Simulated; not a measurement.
# C on a two-dimensional sheet of SnGe of the honeycomb type: a line through an energy map, part 2 of 2

How does the energy of C on a two-dimensional sheet of SnGe of the honeycomb type (2 atoms of substrate and one adsorbate in a 1 × 1 cell) vary with height of C3 above the plane of Ge1, at position of C3 along the long diagonal of the hexagonal surface cell, from above Ge1 = 3.34 Å?

DFT PBE+D3(BJ), scalar-relativistic, plane waves, PAW.

## 6. Point (3.34 Å, 3.01 Å)

Contents of input.yaml:

```yaml
crystal:
  lattice:
    - [4.3384064002, 0.0, 0.0]
    - [-2.1692032001, 3.7571701546, 0.0]
    - [0.0, 0.0, 17.7770937328]
  atoms:
    - { symbol: Ge, position: [0.3333333333, 0.6666666667, 0.2687218622] }
    - { symbol: Sn, position: [0.6666666667, 0.3333333333, 0.2250086578] }
    - { symbol: C, position: [0.7777777778, 0.2222222222, 0.4380408772], spin: 2.0 }
basis:
  ecutwfc: 420
kpoints:
  mp_grid: { grid: [6, 6, 1] }
hamiltonian:
  xc: pbe
  pseudopotentials: { kind: paw, paw: { folder: soft_1 } }
  dispersion: d3bj
scf:
  occupations: { method: gaussian, width: 0.05 }
output:
  forces: true
  eigenvalues: true
  populations: true
magnetization:
  spin_polarized: true
efield:
  axis: 3
  dipole_correction: true
  ramp_width: 0.04
```

Command:

```console
$ dft run input.yaml --threads 1 --pin off --max-ram 3072MiB --backend cpu --events-out ev --progress --plain --runs-dir out
```

Output:

```text
Warning: RAYON_NUM_THREADS=1 ignored (pool sized by the plan → 1); use --threads N
Engine: dft, aarch64-unknown-linux-gnu
Pseudopotentials: kind: paw
Pseudopotential: Ge, paw, valence charge 14, recommended cutoff 420 eV (normal), <dir>
Pseudopotential: Sn, paw, valence charge 14, recommended cutoff 420 eV (normal), <dir>
Pseudopotential: C, paw, valence charge 4, recommended cutoff 420 eV (normal), <dir>
Functional definition: PBE
  parameter kappa = 0.804
  parameter beta = 0.06672455060314922
  exchange = pbe_x(kappa = kappa, mu = beta*pi^2/3)
  correlation = pbe_c(beta = beta)
Crystal: 3 atoms, lattice volume = 289.769 Å³
Basis set: ecut = 420 eV, 5681 PW (Γ), exchange–correlation on 60×60×240 points (8 copies of the dense FFT grid, shifted against one another)
Bands: 21, of which v1, the nominal top of the filled ones, is band 16 counted from 1 (15 counted from 0)
Symmetry: 2 space group operations
k-points: 13 of 36 (time reversal used)
Non-local potential: Ge, projectors of the file, l = 0: 2, l = 1: 2, l = 2: 3, l = 3: 1
Non-local potential: Sn, projectors of the file, l = 0: 2, l = 1: 2, l = 2: 2, l = 3: 1
Non-local potential: C, projectors of the file, l = 0: 2, l = 1: 2, l = 2: 1
PAW form: soft (Blöchl's): semilocal exchange-correlation on the pseudo side does not see the compensation charge
PAW one-centre angular grid: Ge, 590 points (default); XC on 64 Gauss nodes
PAW one-centre angular grid: Sn, 590 points (default); XC on 64 Gauss nodes
PAW one-centre angular grid: C, 110 points (default); XC on 64 Gauss nodes
Starting moments: Σ|m| = 2 μB on 1 of 3 sites
Initial wavefunctions: pseudopotential atomic-orbital guess
Functional: x = pbe(κ = 0.804, μ = 0.2195149727645171), c = pbe(β = 0.06672455060314922)
SCF iter   1: F=—  HF=-10562.438892 eV  |F-HF|=—  |Δ(HF+E_count)|=         —  Δρ=1.46e-2 (↑1.46e-2 ↓5.72e-3)  dr2=4.33e0  dr2_m=1.08e-1  M=2.222 μB ∫|m|=2.737 μB  β_m=1.00  ethr=3.10e-3  p=-0.000 e·Å  D=-1.27e-6 V/Å  ΔV_dip=0.00 eV  dr2_dipole=1.49e0  V_vac-E_F(+/−)=6.15/6.15 eV  ⟨swp⟩=7.5  Hψ=2996  notcnv=0
efield: sawtooth ramp at fractional position 0.8115 (placed from the atoms, in the widest stretch of the axis that holds none; the zero of the levels goes with the place), width 0.0400; the density the first Hamiltonian is built on has a dipole p = -0.000 e·Å; the dipole correction subtracts the counter field D = -1.27e-6 V/Å, which shifts the + side's vacuum level by +0.00 eV against the − side's; the planar-averaged density in the ramp window peaks in size at 1.1e-6 e/Å³
preconditioner: auto → LDOS  [metal: Δε(μ)=0.038 eV  Ē_g=6.762 eV  σ=0.050 eV  W_gap=0.39  n_scr=40 (ndim 8)  ℏωp=7.6 eV  f_vac=0.601  D(μ)=4.10/eV (n_scr^D=8)]
spin=Collinear: LDOS preconditioning applied to the charge; magnetization (m = ρ↑ − ρ↓) channel mixes plain (no charge-response kernel on spin).
SCF iter   2: F=—  HF=-10562.315274 eV  |F-HF|=—  |Δ(HF+E_count)|=   1.24e-1  Δρ=1.08e-2 (↑1.08e-2 ↓4.92e-3)  dr2=3.38e0  dr2_m=3.67e-2  M=2.219 μB ∫|m|=2.715 μB  β_m=1.00  ethr=3.10e-3  p=-0.038 e·Å  D=-2.35e-2 V/Å  ΔV_dip=0.42 eV  dr2_dipole=1.16e0  V_vac-E_F(+/−)=6.18/5.76 eV  ⟨swp⟩=1.7  Hψ=822  notcnv=0  defer=9  κ⁻¹=1.0e0(r=1)
SCF iter   3: F=—  HF=-10562.283047 eV  |F-HF|=—  |Δ(HF+E_count)|=   3.22e-2  Δρ=1.78e-2 (↑1.78e-2 ↓5.69e-3)  dr2=1.96e0  dr2_m=1.85e-1  M=1.856 μB ∫|m|=1.898 μB  β_m=0.30  ethr=3.10e-3  p=-0.244 e·Å  D=-1.53e-1 V/Å  ΔV_dip=2.71 eV  dr2_dipole=4.93e-1  V_vac-E_F(+/−)=5.99/3.27 eV  ⟨swp⟩=4.1  Hψ=1069  notcnv=0  defer=10  κ⁻¹=1.6e-3(r=2)
SCF iter   4: F=—  HF=-10562.109743 eV  |F-HF|=—  |Δ(HF+E_count)|=   1.73e-1  Δρ=3.07e-3 (↑3.07e-3 ↓1.21e-3)  dr2=2.72e-2  dr2_m=7.01e-3  M=2.000 μB ∫|m|=2.160 μB  β_m=0.30  ethr=3.10e-3  p=-0.145 e·Å  D=-9.06e-2 V/Å  ΔV_dip=1.61 eV  dr2_dipole=1.56e-3  V_vac-E_F(+/−)=6.07/4.46 eV  ⟨swp⟩=2.7  Hψ=879  notcnv=0  defer=13  κ⁻¹=9.5e-4(r=3)
SCF iter   5: F=—  HF=-10562.118058 eV  |F-HF|=—  |Δ(HF+E_count)|=   8.32e-3  Δρ=2.91e-3 (↑2.91e-3 ↓8.05e-4)  dr2=2.12e-2  dr2_m=6.38e-3  M=1.996 μB ∫|m|=2.135 μB  β_m=0.30  ethr=8.51e-5  p=-0.158 e·Å  D=-9.89e-2 V/Å  ΔV_dip=1.76 eV  dr2_dipole=9.67e-4  V_vac-E_F(+/−)=6.05/4.29 eV  ⟨swp⟩=2.2  Hψ=742  notcnv=0  defer=13  κ⁻¹=2.5e-4(r=4)
SCF iter   6: F=—  HF=-10562.122918 eV  |F-HF|=—  |Δ(HF+E_count)|=   4.86e-3  Δρ=1.00e-3 (↑1.00e-3 ↓5.84e-4)  dr2=7.31e-3  dr2_m=1.37e-3  M=1.997 μB ∫|m|=2.138 μB  β_m=0.30  ethr=6.62e-5  p=-0.168 e·Å  D=-1.05e-1 V/Å  ΔV_dip=1.86 eV  dr2_dipole=2.00e-3  V_vac-E_F(+/−)=6.04/4.18 eV  ⟨swp⟩=2.1  Hψ=684  notcnv=0  defer=13  κ⁻¹=2.5e-5(r=5)
SCF iter   7: F=—  HF=-10562.124383 eV  |F-HF|=—  |Δ(HF+E_count)|=   1.47e-3  Δρ=6.82e-4 (↑6.82e-4 ↓4.03e-4)  dr2=2.30e-3  dr2_m=7.11e-4  M=2.000 μB ∫|m|=2.146 μB  β_m=1.00  ethr=2.29e-5  p=-0.163 e·Å  D=-1.02e-1 V/Å  ΔV_dip=1.81 eV  dr2_dipole=3.39e-4  V_vac-E_F(+/−)=6.04/4.22 eV  ⟨swp⟩=1.0  Hψ=533  notcnv=0  defer=13  κ⁻¹=9.2e-6(r=6)
SCF iter   8: F=—  HF=-10562.126444 eV  |F-HF|=—  |Δ(HF+E_count)|=   2.06e-3  Δρ=9.91e-4 (↑9.91e-4 ↓1.40e-4)  dr2=3.68e-3  dr2_m=7.01e-4  M=2.000 μB ∫|m|=2.143 μB  β_m=0.30  ethr=7.19e-6  p=-0.164 e·Å  D=-1.03e-1 V/Å  ΔV_dip=1.82 eV  dr2_dipole=5.36e-4  V_vac-E_F(+/−)=6.02/4.20 eV  ⟨swp⟩=2.0  Hψ=760  notcnv=0  defer=13  κ⁻¹=1.9e-7(r=7)
SCF iter   9: F=—  HF=-10562.126616 eV  |F-HF|=—  |Δ(HF+E_count)|=   1.72e-4  Δρ=8.90e-4 (↑8.90e-4 ↓1.46e-4)  dr2=3.21e-3  dr2_m=5.62e-4  M=2.000 μB ∫|m|=2.144 μB  β_m=1.20  ethr=7.19e-6  p=-0.165 e·Å  D=-1.03e-1 V/Å  ΔV_dip=1.83 eV  dr2_dipole=5.03e-4  V_vac-E_F(+/−)=6.02/4.20 eV  ⟨swp⟩=1.5  Hψ=546  notcnv=0  defer=13
Mixer restart at iter 9: flushing history
spin-set hold released at iteration 9 (site moments contracting): the magnetisation degrees of freedom join the quasi-Newton model from the next iteration; the mixer history was flushed
SCF iter  10: F=—  HF=-10562.127779 eV  |F-HF|=—  |Δ(HF+E_count)|=   1.16e-3  Δρ=1.65e-3 (↑1.65e-3 ↓3.36e-4)  dr2=9.42e-3  dr2_m=1.19e-3  M=2.000 μB ∫|m|=2.138 μB  β_m=0.38  ethr=7.19e-6  p=-0.165 e·Å  D=-1.03e-1 V/Å  ΔV_dip=1.83 eV  dr2_dipole=9.72e-4  V_vac-E_F(+/−)=6.02/4.20 eV  ⟨swp⟩=2.0  Hψ=721  notcnv=0  defer=13  recentre
density mixer auto → msr1: a metal under ldos (density of states about μ 1.29 of a free-electron gas's, 40 screened modes)
SCF iter  11: F=—  HF=-10562.126103 eV  |F-HF|=—  |Δ(HF+E_count)|=   1.68e-3  Δρ=4.74e-4 (↑4.74e-4 ↓2.05e-4)  dr2=1.05e-3  dr2_m=2.68e-4  M=2.000 μB ∫|m|=2.148 μB  β_m=0.69  ethr=7.19e-6  p=-0.165 e·Å  D=-1.03e-1 V/Å  ΔV_dip=1.83 eV  dr2_dipole=2.25e-4  V_vac-E_F(+/−)=6.02/4.20 eV  ⟨swp⟩=2.0  Hψ=724  notcnv=0  defer=13
SCF iter  12: F=—  HF=-10562.126590 eV  |F-HF|=—  |Δ(HF+E_count)|=   4.87e-4  Δρ=6.67e-4 (↑6.67e-4 ↓6.35e-5)  dr2=6.24e-4  dr2_m=3.34e-4  M=2.000 μB ∫|m|=2.155 μB  β_m=0.85  ethr=3.28e-6  p=-0.164 e·Å  D=-1.02e-1 V/Å  ΔV_dip=1.82 eV  dr2_dipole=8.92e-6  V_vac-E_F(+/−)=6.02/4.20 eV  ⟨swp⟩=2.0  Hψ=664  notcnv=0  defer=13
SCF iter  13: F=—  HF=-10562.126578 eV  |F-HF|=—  |Δ(HF+E_count)|=   1.19e-5  Δρ=6.12e-4 (↑6.12e-4 ↓5.45e-5)  dr2=4.77e-4  dr2_m=2.93e-4  M=2.000 μB ∫|m|=2.156 μB  β_m=0.92  ethr=1.95e-6  p=-0.164 e·Å  D=-1.02e-1 V/Å  ΔV_dip=1.82 eV  dr2_dipole=3.35e-6  V_vac-E_F(+/−)=6.02/4.20 eV  ⟨swp⟩=1.0  Hψ=596  notcnv=0  defer=13
SCF iter  14: F=—  HF=-10562.126699 eV  |F-HF|=—  |Δ(HF+E_count)|=   1.21e-4  Δρ=6.13e-4 (↑6.13e-4 ↓5.78e-5)  dr2=5.80e-4  dr2_m=2.84e-4  M=2.000 μB ∫|m|=2.155 μB  β_m=0.34  ethr=1.49e-6  p=-0.164 e·Å  D=-1.02e-1 V/Å  ΔV_dip=1.82 eV  dr2_dipole=1.43e-5  V_vac-E_F(+/−)=6.02/4.20 eV  ⟨swp⟩=1.5  Hψ=546  notcnv=0  defer=13
SCF iter  15: F=—  HF=-10562.126714 eV  |F-HF|=—  |Δ(HF+E_count)|=   1.45e-5  Δρ=4.29e-4 (↑4.29e-4 ↓7.89e-5)  dr2=2.61e-4  dr2_m=1.69e-4  M=2.000 μB ∫|m|=2.156 μB  β_m=0.76  ethr=1.49e-6  p=-0.164 e·Å  D=-1.03e-1 V/Å  ΔV_dip=1.82 eV  dr2_dipole=1.85e-5  V_vac-E_F(+/−)=6.02/4.20 eV  ⟨swp⟩=1.5  Hψ=546  notcnv=0  defer=13
SCF iter  16: F=—  HF=-10562.126907 eV  |F-HF|=—  |Δ(HF+E_count)|=   1.93e-4  Δρ=3.02e-4 (↑3.02e-4 ↓5.19e-5)  dr2=2.09e-4  dr2_m=8.06e-5  M=2.000 μB ∫|m|=2.155 μB  β_m=0.74  ethr=8.14e-7  p=-0.165 e·Å  D=-1.03e-1 V/Å  ΔV_dip=1.83 eV  dr2_dipole=2.84e-5  V_vac-E_F(+/−)=6.03/4.20 eV  ⟨swp⟩=2.0  Hψ=588  notcnv=0  defer=13
SCF iter  17: F=—  HF=-10562.127013 eV  |F-HF|=—  |Δ(HF+E_count)|=   1.06e-4  Δρ=1.06e-4 (↑1.06e-4 ↓3.80e-5)  dr2=2.11e-5  dr2_m=1.16e-5  M=2.000 μB ∫|m|=2.156 μB  β_m=0.87  ethr=6.53e-7  p=-0.165 e·Å  D=-1.03e-1 V/Å  ΔV_dip=1.83 eV  dr2_dipole=8.24e-7  V_vac-E_F(+/−)=6.04/4.21 eV  ⟨swp⟩=2.0  Hψ=659  notcnv=0  defer=13
SCF iter  18: F=—  HF=-10562.127080 eV  |F-HF|=—  |Δ(HF+E_count)|=   6.67e-5  Δρ=1.66e-5 (↑1.66e-5 ↓1.53e-5)  dr2=3.51e-6  dr2_m=2.54e-7  M=2.000 μB ∫|m|=2.155 μB  β_m=0.93  ethr=6.61e-8  p=-0.165 e·Å  D=-1.03e-1 V/Å  ΔV_dip=1.83 eV  dr2_dipole=1.49e-7  V_vac-E_F(+/−)=6.04/4.21 eV  ⟨swp⟩=2.5  Hψ=838  notcnv=0  defer=13
SCF iter  19: F=—  HF=-10562.127081 eV  |F-HF|=—  |Δ(HF+E_count)|=   1.21e-6  Δρ=2.88e-5 (↑2.88e-5 ↓4.90e-6)  dr2=1.63e-6  dr2_m=5.85e-7  M=2.000 μB ∫|m|=2.155 μB  β_m=0.95  ethr=1.10e-8  p=-0.165 e·Å  D=-1.03e-1 V/Å  ΔV_dip=1.83 eV  dr2_dipole=2.36e-10  V_vac-E_F(+/−)=6.04/4.21 eV  ⟨swp⟩=2.0  Hψ=913  notcnv=0  defer=13
SCF iter  20: F=—  HF=-10562.127081 eV  |F-HF|=—  |Δ(HF+E_count)|=   6.08e-7  Δρ=8.71e-6 (↑8.71e-6 ↓3.00e-6)  dr2=3.47e-7  dr2_m=5.66e-8  M=2.000 μB ∫|m|=2.155 μB  β_m=0.98  ethr=5.08e-9  p=-0.165 e·Å  D=-1.03e-1 V/Å  ΔV_dip=1.83 eV  dr2_dipole=3.81e-8  V_vac-E_F(+/−)=6.05/4.21 eV  ⟨swp⟩=2.5  Hψ=989  notcnv=0  defer=13
SCF iter  21: F=—  HF=-10562.127082 eV  |F-HF|=—  |Δ(HF+E_count)|=   7.86e-8  Δρ=5.01e-6 (↑5.01e-6 ↓1.49e-6)  dr2=7.61e-8  dr2_m=1.78e-8  M=2.000 μB ∫|m|=2.155 μB  β_m=0.99  ethr=3.13e-10  p=-0.165 e·Å  D=-1.03e-1 V/Å  ΔV_dip=1.83 eV  dr2_dipole=2.82e-10  V_vac-E_F(+/−)=6.05/4.22 eV  ⟨swp⟩=7.7  Hψ=2587  notcnv=0
SCF iter  22: F=—  HF=-10562.127082 eV  |F-HF|=—  |Δ(HF+E_count)|=   6.46e-9  Δρ=9.05e-6 (↑9.05e-6 ↓9.44e-7)  dr2=1.53e-7  dr2_m=5.72e-8  M=2.000 μB ∫|m|=2.155 μB  β_m=0.91  ethr=2.38e-10  p=-0.165 e·Å  D=-1.03e-1 V/Å  ΔV_dip=1.83 eV  dr2_dipole=1.25e-8  V_vac-E_F(+/−)=6.05/4.21 eV  ⟨swp⟩=5.7  Hψ=2178  notcnv=0
SCF iter  23: F=—  HF=-10562.127082 eV  |F-HF|=—  |Δ(HF+E_count)|=   4.10e-8  Δρ=2.53e-6 (↑2.53e-6 ↓4.84e-7)  dr2=1.08e-8  dr2_m=4.68e-9  M=2.000 μB ∫|m|=2.155 μB  β_m=0.96  ethr=2.38e-10  p=-0.165 e·Å  D=-1.03e-1 V/Å  ΔV_dip=1.83 eV  dr2_dipole=7.73e-11  V_vac-E_F(+/−)=6.05/4.21 eV  ⟨swp⟩=3.0  Hψ=1875  notcnv=0
SCF iter  24: F=-10562.127082 eV  HF=-10562.127082 eV  |F-HF|=8.55e-11  |Δ(HF+E_count)|=   8.26e-9  Δρ=1.73e-6 (↑1.73e-6 ↓3.01e-7)  dr2=5.82e-9  dr2_m=2.05e-9  M=2.000 μB ∫|m|=2.155 μB  ethr=3.38e-11  p=-0.165 e·Å  D=-1.03e-1 V/Å  ΔV_dip=1.83 eV  dr2_dipole=1.13e-10  V_vac-E_F(+/−)=6.05/4.21 eV  ⟨swp⟩=4.3  Hψ=1588  notcnv=0
SCF 1 converged in 24 iterations: F = -10562.127082 eV  dr2 = 5.82e-9
SCF converged after 24 iterations
Magnetization: 2.0001 μB (17.0001 up, 14.9999 down)
Absolute magnetization: 2.1551 μB (∫|ρ↑−ρ↓|, with the PAW one-centre terms)
Spin contamination: 0.0891 ħ² per cell (⟨S²⟩ above its minimum at these occupations)
Per-site moments (μB) at R_I (Å): [(-0.027305027619074506, 1.081804197311619), (0.005838109617909607, 1.081804197311619), (1.8659589355452142, 1.5401127186881918)]
Free energy (F): -10562.127082 eV
Harris-Foulkes:  -10562.127082 eV  (|F-HF|=8.55e-11)
Internal energy: -10562.120630 eV  (E = F + TS)
E sigma→0 (E₀):  -10562.123856 eV
Entropy (-TS):   -0.006452 eV (-2.151 meV/atom)
Fermi energy:    -2.321131 eV
Dipole field:    D = -0.103001 V/Å  (p = -0.164942 e·Å, saw-weighted, corrected)
Work function:   Φ+ = 6.0461 eV   Φ− = 4.2150 eV
Levels:          The Fermi level and band energies are counted from a zero that moves with the ramp; work functions are not
--- Per-component energies (eV) ---
  E_band       = -578.537325
  E_kinetic    = 328.599634
  E_local      = -13973.781491  (includes V_loc(G=0)·N_el)
  E_nonlocal   = 387.542248
  E_hartree    = 6745.908204
  E_xc         = -237.165853
  E_vxc        = -192.955877  (∫ρ·V_xc dr)
  E_paw        = -6478.507282  (= ΣΔE_a)
  E_vpaw       = -616.213703  (= ΣTr[D̂ρ^β])
  E_aug_tail   = 0.000319  (compensation charges beyond the density's cutoff)
  E_efield     = 0.008495  (sawtooth field / dipole correction)
  E_vefield    = -3.543317  (∫n·V_field dr)
  E_ewald      = 2665.696688
  E_disp       = -0.421593  (pairwise vdW)
  E_smearing   = -0.006452  (= −TS)
  E_closure    = 0.000000  (closes the sum)
  Σ components = -10562.127082   (vs F -10562.127082, Δ=0.00e0)
--- Forces (eV/Å), atoms counted from 1 ---
  atom   1  Ge    -0.02013675     0.01162596     0.36203192
  atom   2  Sn     0.03087061    -0.01782316     0.17549173
  atom   3  C     -0.01073175     0.00619598    -0.53751816
  max |Σ_I F_I| component: 5.49e-6 eV/Å
--- Band table (eV; the first three rows and the last of 26) ---
  k-point 0 ↑: bands = ["-26.6011", "-26.5833", "-26.5811", "-26.5298", "-26.5294", "-23.5685", "-23.5237", "-23.5205", "-23.4597", "-23.4571", "-12.4832", "-11.1216", "-5.5378", "-2.8191", "-2.5713", "-2.4922", "-2.2100", "-2.0979", "-1.4909", "0.2742", "1.4280"]
  k-point 1 ↑: bands = ["-26.6014", "-26.5833", "-26.5810", "-26.5298", "-26.5293", "-23.5649", "-23.5260", "-23.5216", "-23.4587", "-23.4539", "-12.2211", "-11.0859", "-5.9983", "-4.0132", "-2.9989", "-2.4147", "-2.3822", "-2.2312", "-0.3451", "0.2426", "1.5374"]
  k-point 2 ↑: bands = ["-26.6020", "-26.5832", "-26.5806", "-26.5299", "-26.5293", "-23.5577", "-23.5309", "-23.5232", "-23.4602", "-23.4443", "-11.4908", "-11.0031", "-7.6988", "-3.8946", "-3.6447", "-2.7529", "-2.3882", "-2.2747", "-0.8381", "-0.1195", "2.3468"]
  k-point 12 ↓: bands = ["-26.6124", "-26.5901", "-26.5882", "-26.5308", "-26.5306", "-23.5480", "-23.5270", "-23.5231", "-23.4629", "-23.4374", "-10.7860", "-8.8632", "-8.2803", "-3.9178", "-3.2766", "-1.6782", "-0.8339", "-0.3032", "0.1041", "0.3239", "2.8602"]
--- Löwdin populations: 3 sites ---
  site symbol       q [e]    m [muB]
     0     Ge     14.1814    -0.0719
     1     Sn     13.6570     0.0273
     2      C      4.0915     2.0423
  spilling = 0.002191 (of n_electrons = 32.000000)
```

It took 36 s on 1 thread of Arm Neoverse V1, shared host; peak memory 0.49 GiB.

This gives work function 6.05 eV (top face), 4.22 eV (bottom face); dipole along +c -0.165 e·Å per cell.

## 7. Grid point (3.34 Å, 3.71 Å)

Changes to input.yaml since step 6:

```diff
@@ -8,3 +8,3 @@
     - { symbol: Sn, position: [0.6666666667, 0.3333333333, 0.2250086578] }
-    - { symbol: C, position: [0.7777777778, 0.2222222222, 0.4380408772], spin: 2.0 }
+    - { symbol: C, position: [0.7777777778, 0.2222222222, 0.4774173923], spin: 2.0 }
 basis:
```

Command:

```console
$ dft run input.yaml --threads 1 --pin off --max-ram 3072MiB --backend cpu --events-out ev --progress --plain --runs-dir out
```

Output (excerpt; [...] marks lines left out):

```text
Warning: RAYON_NUM_THREADS=1 ignored (pool sized by the plan → 1); use --threads N
[...]
Pseudopotentials: kind: paw
Pseudopotential: Ge, paw, valence charge 14, recommended cutoff 420 eV (normal), <dir>
Pseudopotential: Sn, paw, valence charge 14, recommended cutoff 420 eV (normal), <dir>
Pseudopotential: C, paw, valence charge 4, recommended cutoff 420 eV (normal), <dir>
Functional definition: PBE
[...]
Crystal: 3 atoms, lattice volume = 289.769 Å³
Basis set: ecut = 420 eV, 5681 PW (Γ), exchange–correlation on 60×60×240 points (8 copies of the dense FFT grid, shifted against one another)
Bands: 21, of which v1, the nominal top of the filled ones, is band 16 counted from 1 (15 counted from 0)
Symmetry: 2 space group operations
k-points: 13 of 36 (time reversal used)
[...]
Starting moments: Σ|m| = 2 μB on 1 of 3 sites
[...]
Per-site moments (μB) at R_I (Å): [(0.00836805286020958, 1.081804197311619), (0.007096633870367652, 1.081804197311619), (1.9661471928382137, 1.7811126258922225)]
Free energy (F): -10561.931209 eV
[...]
E sigma→0 (E₀):  -10561.928223 eV
Entropy (-TS):   -0.005973 eV (-1.991 meV/atom)
Fermi energy:    -2.441092 eV
Dipole field:    D = -0.107998 V/Å  (p = -0.172944 e·Å, saw-weighted, corrected)
Work function:   Φ+ = 6.2681 eV   Φ− = 4.3482 eV
Levels:          The Fermi level and band energies are counted from a zero that moves with the ramp; work functions are not
[...]
--- Forces (eV/Å), atoms counted from 1 ---
  atom   1  Ge    -0.00876731     0.00506181     0.07801595
  atom   2  Sn     0.00687757    -0.00397077     0.06527278
  atom   3  C      0.00188687    -0.00108939    -0.14328019
[...]
--- Band table (eV; the first three rows and the last of 26) ---
[... band rows left out ...]
[...]
--- Löwdin populations: 3 sites ---
  site symbol       q [e]    m [muB]
     0     Ge     14.1913     0.0143
     1     Sn     13.6659     0.0257
     2      C      4.0742     2.0683
  spilling = 0.002142 (of n_electrons = 32.000000)
```

Run time: 30 s. Hardware: 1 thread of Arm Neoverse V1, shared host; peak memory 0.49 GiB.

Read from this run: work function 6.27 eV (top face), 4.35 eV (bottom face); dipole along +c -0.173 e·Å per cell.

## 8. Results

This closing draws on all 2 parts.

```
height of C3 above the plane of Ge1 (Å)  step  energy (eV)  slope (eV per Å)  band gap on the k-mesh (eV)  magnetic moment (μB per cell)  dipole moment (e·Å)
                                   0.91     3         0.21             −3.56                         0.26                           0.00               −0.164
                                   1.51     4         0.00              1.03                         0.00                           0.80               −0.154
                                   2.11     5         0.81              1.40                         0.00                           1.82               −0.164
                                   2.51     –         1.32              1.12                         0.00                           1.89               −0.157
                                   3.01     6         1.75              0.54                         0.00                           2.00               −0.165
                                   3.71     7         1.94              0.14                         0.00                           2.11               −0.173
```

Energies count from the lowest point of the line. Rows without a step come from runs not printed here or follow by symmetry. Slopes come from the forces (and the stress, where the cell changes), not from differences of energies.

The lowest point of the line is at 1.51 Å. The highest point computed, at 3.71 Å, lies 1.94 eV above the lowest. The gap on the mesh reads zero on part of the line; semilocal functionals close small gaps early. This is one cut through a surface in two coordinates; the map's lowest point lies off it. Between some neighbouring points the energy changes steeply, from close contacts of the rigid frames or a change of state; the map doesn't tell which. The host is rigid and the atom is kept to this plane, so wells and barriers of the map are not those of diffusion. The gap on the mesh closes on part of the grid.

Spin-orbit coupling is left out, though the cell holds Sn; it can move the gap.
